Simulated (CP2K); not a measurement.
# C2H4SSi (SMILES C#CS[SiH3]) at IPEA1-xTB

What is the energy difference between two shapes of C2H4SSi at IPEA1-xTB? 

The results are computed with CP2K 2026.2.

6 further runs of the same task are left out: 2 that didn't finish, 4 set aside as unsound or not needed.

**1. The system as given**

The species is C2H4SSi (8 atoms), meant as a singlet with charge 0. As SMILES, `C#CS[SiH3]`. The coordinates come from a GFN2-xTB relaxation.

Bond lengths: C1–C2 1.201 Å, C2–S3 1.688 Å, S3–Si4 2.157 Å, C1–H5 1.048 Å, Si4–H6 1.457 Å, Si4–H7 1.457 Å, Si4–H8 1.453 Å. Angles: C1–C2–S3 178.5°, C2–S3–Si4 98.1°, C2–C1–H5 179.7°, S3–Si4–H6 107.6°, S3–Si4–H7 107.7°, S3–Si4–H8 101.7°, H6–Si4–H7 111.5°, H6–Si4–H8 113.7°, H7–Si4–H8 113.7°.

**2. Energy and gradient at IPEA1-xTB**

File run.inp:

```
&global
  project run
  run_type ENERGY_FORCE
  print_level MEDIUM
&end global

&force_eval
  method QUICKSTEP
  &dft
    &qs
      method XTB
      eps_default 1.0E-10
      &xtb
        gfn_type TBLITE
        &tblite
          method IPEA1
        &end tblite
        check_atomic_charges F
      &end xtb
    &end qs
    &poisson
      periodic NONE
      poisson_solver ANALYTIC
    &end poisson
    &scf
      scf_guess ATOMIC
      eps_scf 1.0E-07
      max_scf 150
      added_mos 4
      &diagonalization
        algorithm STANDARD
      &end diagonalization
      &mixing
        method DIRECT_P_MIXING
        alpha 0.4
      &end mixing
    &end scf
    &print
      &moments
        periodic F
        reference COM
        max_moment 1
      &end moments
      &mo ON
        energies T
        occupation_numbers T
        ndigits 6
        &each
          qs_scf 0
        &end each
        add_last NUMERIC
      &end mo
      &hirshfeld OFF
      &end hirshfeld
    &end print
  &end dft
  &subsys
    &cell
      abc 16.9 15.7 14.4
      periodic NONE
    &end cell
    &coord
      C      2.058880     1.132590     0.063020
      C      1.379230     0.195790     0.381970
      S      0.457030    -1.137660     0.853210
      Si    -1.381460    -0.600270    -0.139750
      H      2.655090     1.950160    -0.210970
      H     -1.821050     0.677690     0.405730
      H     -1.103350    -0.503610    -1.566850
      H     -2.244370    -1.714700     0.213650
    &end coord
    &topology
      &center_coordinates
      &end center_coordinates
    &end topology
  &end subsys
  &print
    &forces ON
    &end forces
  &end print
&end force_eval
```

Launch:

```sh
$ OMP_NUM_THREADS=1 cp2k.psmp run.inp > run.out
```

Output:

```text
CP2K| version string:                                       CP2K version 2026.2
[...]
 GLOBAL| Method name                                                        CP2K
[...]
 GLOBAL| Run type                                                   ENERGY_FORCE
[...]
                             - Atoms:                                          8
[...]
                             - Spherical basis functions:                     36
[...]
 Number of electrons:                                                         22
[...]
  *** SCF run converged in    13 steps ***
[...]
  Fermi energy:                                                -0.26123391334546
[...]
 TB_DIPOLE| Moment [Debye]         -0.01635448       0.59368036      -0.36411327
 TB_DIPOLE| Derivative [a.u.]       0.00000000       0.00000000       0.00000000
[...]
 ENERGY| Total FORCE_EVAL ( QS ) energy [hartree]            -12.646461554276092
 FORCES| Atomic forces [hartree/bohr]
 FORCES|   Atom     x               y               z               |f|
 FORCES|      1 -4.89819214E-03 -4.89192778E-03  1.29053122E-03   7.04192549E-03
 FORCES|      2  4.46263264E-03  9.17072359E-03 -3.85679175E-03   1.09037656E-02
 FORCES|      3 -2.38335937E-02 -3.39344596E-03 -6.73694760E-03   2.49988425E-02
 FORCES|      4  1.90452923E-02 -2.89024235E-03  8.80661255E-03   2.11809605E-02
 FORCES|      5  4.33482114E-03  4.03649256E-03 -9.61871612E-04   6.00076191E-03
 FORCES|      6  1.43585977E-03 -1.14994991E-02 -6.46640279E-03   1.32708152E-02
 FORCES|      7 -5.26617183E-03 -3.79176424E-04  1.20933820E-02   1.31956897E-02
 FORCES|      8  4.71935180E-03  9.84707544E-03 -4.16851198E-03   1.16881850E-02
 FORCES| Sum    -3.20923843E-17 -5.88071258E-16  1.56992475E-16
 FORCES| Total atomic force                                       6.09511578E-16
[...]
```

Run time: 0.5 s. Hardware: 1 thread of Arm Neoverse N1, shared host; peak memory 0.14 GiB.

**3. The distorted shape, same level**

File job.inp:

```
&GLOBAL
    PROJECT job
    RUN_TYPE ENERGY_FORCE
    PRINT_LEVEL MEDIUM
&END GLOBAL

&FORCE_EVAL
    METHOD QS
    &DFT
        &QS
            METHOD XTB
            EPS_DEFAULT 1.0E-10
            &XTB
                GFN_TYPE TBLITE
                &TBLITE
                    METHOD IPEA1
                &END TBLITE
                CHECK_ATOMIC_CHARGES F
            &END XTB
        &END QS
        &POISSON
            PERIODIC NONE
            POISSON_SOLVER ANALYTIC
        &END POISSON
        &SCF
            SCF_GUESS ATOMIC
            EPS_SCF 1.0E-07
            MAX_SCF 150
            ADDED_MOS 4
            &DIAGONALIZATION
                ALGORITHM STANDARD
            &END DIAGONALIZATION
            &MIXING
                METHOD DIRECT_P_MIXING
                ALPHA 0.4
            &END MIXING
        &END SCF
        &PRINT
            &MOMENTS
                PERIODIC F
                REFERENCE COM
                MAX_MOMENT 1
            &END MOMENTS
            &MO ON
                ENERGIES T
                OCCUPATION_NUMBERS T
                NDIGITS 6
                &EACH
                    QS_SCF 0
                &END EACH
                ADD_LAST NUMERIC
            &END MO
            &HIRSHFELD OFF
            &END HIRSHFELD
        &END PRINT
    &END DFT
    &SUBSYS
        &CELL
            ABC 16.9 15.6 14.4
            PERIODIC NONE
        &END CELL
        &COORD
            C      2.052637     1.124406     0.053697
            C      1.384433     0.209721     0.371198
            S      0.451866    -1.156363     0.822490
            Si    -1.411800    -0.596948    -0.104913
            H      2.661876     1.958915    -0.236600
            H     -1.806425     0.677562     0.409710
            H     -1.078726    -0.517897    -1.560221
            H     -2.247688    -1.681899     0.235816
        &END COORD
        &TOPOLOGY
            &CENTER_COORDINATES
            &END CENTER_COORDINATES
        &END TOPOLOGY
    &END SUBSYS
    &PRINT
        &FORCES ON
        &END FORCES
    &END PRINT
&END FORCE_EVAL
```

Launch:

```sh
$ OMP_NUM_THREADS=1 cp2k.psmp -i job.inp -o job.out
```

Output:

```text
CP2K| version string:                                       CP2K version 2026.2
[...]
 GLOBAL| Method name                                                        CP2K
[...]
 GLOBAL| Run type                                                   ENERGY_FORCE
[...]
                             - Atoms:                                          8
[...]
                             - Spherical basis functions:                     36
[...]
 Number of electrons:                                                         22
[...]
  *** SCF run converged in    13 steps ***
[...]
  Fermi energy:                                                -0.26095438365111
[...]
 TB_DIPOLE| Moment [Debye]         -0.04129793       0.65796865      -0.31330834
 TB_DIPOLE| Derivative [a.u.]       0.00000000       0.00000000       0.00000000
[...]
 ENERGY| Total FORCE_EVAL ( QS ) energy [hartree]            -12.643421176569703
 FORCES| Atomic forces [hartree/bohr]
 FORCES|   Atom     x               y               z               |f|
 FORCES|      1  4.45463839E-02  6.27489154E-02 -2.24296943E-02   8.01554607E-02
 FORCES|      2 -4.03068509E-02 -5.30365637E-02  1.64787646E-02   6.86226566E-02
 FORCES|      3 -1.50559215E-02  8.61014670E-03 -7.03797423E-03   1.87175981E-02
 FORCES|      4  3.97381933E-02  1.55229119E-03 -1.47103439E-02   4.24019792E-02
 FORCES|      5 -8.87382836E-03 -1.37674099E-02  5.81649132E-03   1.73815413E-02
 FORCES|      6 -2.46578486E-03 -1.68677849E-03 -2.00564467E-03   3.59832283E-03
 FORCES|      7 -1.08807646E-02 -2.00496699E-04  2.36016669E-02   2.59898041E-02
 FORCES|      8 -6.70142700E-03 -4.22010455E-03  2.86734279E-04   7.92468439E-03
 FORCES| Sum    -1.64798730E-16 -6.50521303E-16  7.67615138E-17
 FORCES| Total atomic force                                       6.75447198E-16
[...]
```

Wall time 0.51 s (1 thread of Arm Neoverse N1, shared host); peak memory 0.14 GiB.

**4. What came out**

At IPEA1-xTB:

| quantity | value |
| --- | --- |
| first shape: total energy | -12.64646 Eh |
| first shape: dipole moment (from atomic charges alone) | 0.70 D |
| first shape: HOMO energy | -11.37 eV |
| first shape: LUMO energy | -6.21 eV |
| first shape: HOMO–LUMO gap | 5.15 eV |
| first shape: largest force on an atom | 1.285 eV/Å |
| distorted shape: total energy | -12.64342 Eh |
| distorted shape: dipole moment (from atomic charges alone) | 0.73 D |
| distorted shape: HOMO energy | -11.44 eV |
| distorted shape: LUMO energy | -6.20 eV |
| distorted shape: HOMO–LUMO gap | 5.24 eV |
| distorted shape: largest force on an atom | 4.122 eV/Å |
| energy change with the atoms displaced | 0.083 eV |

What this shows: With the atoms displaced the energy rises by 0.08 eV (8.0 kJ/mol). The first shape isn't relaxed at this level, so the change isn't measured from a minimum. The largest force (first shape) is 1.29 eV/Å: the shape isn't a stationary point for this species at this level. The dipole (first shape) comes from point charges on the atoms alone, without atomic dipoles, so it is partial. The dipole (distorted shape) comes from point charges on the atoms alone, without atomic dipoles, so it is partial.
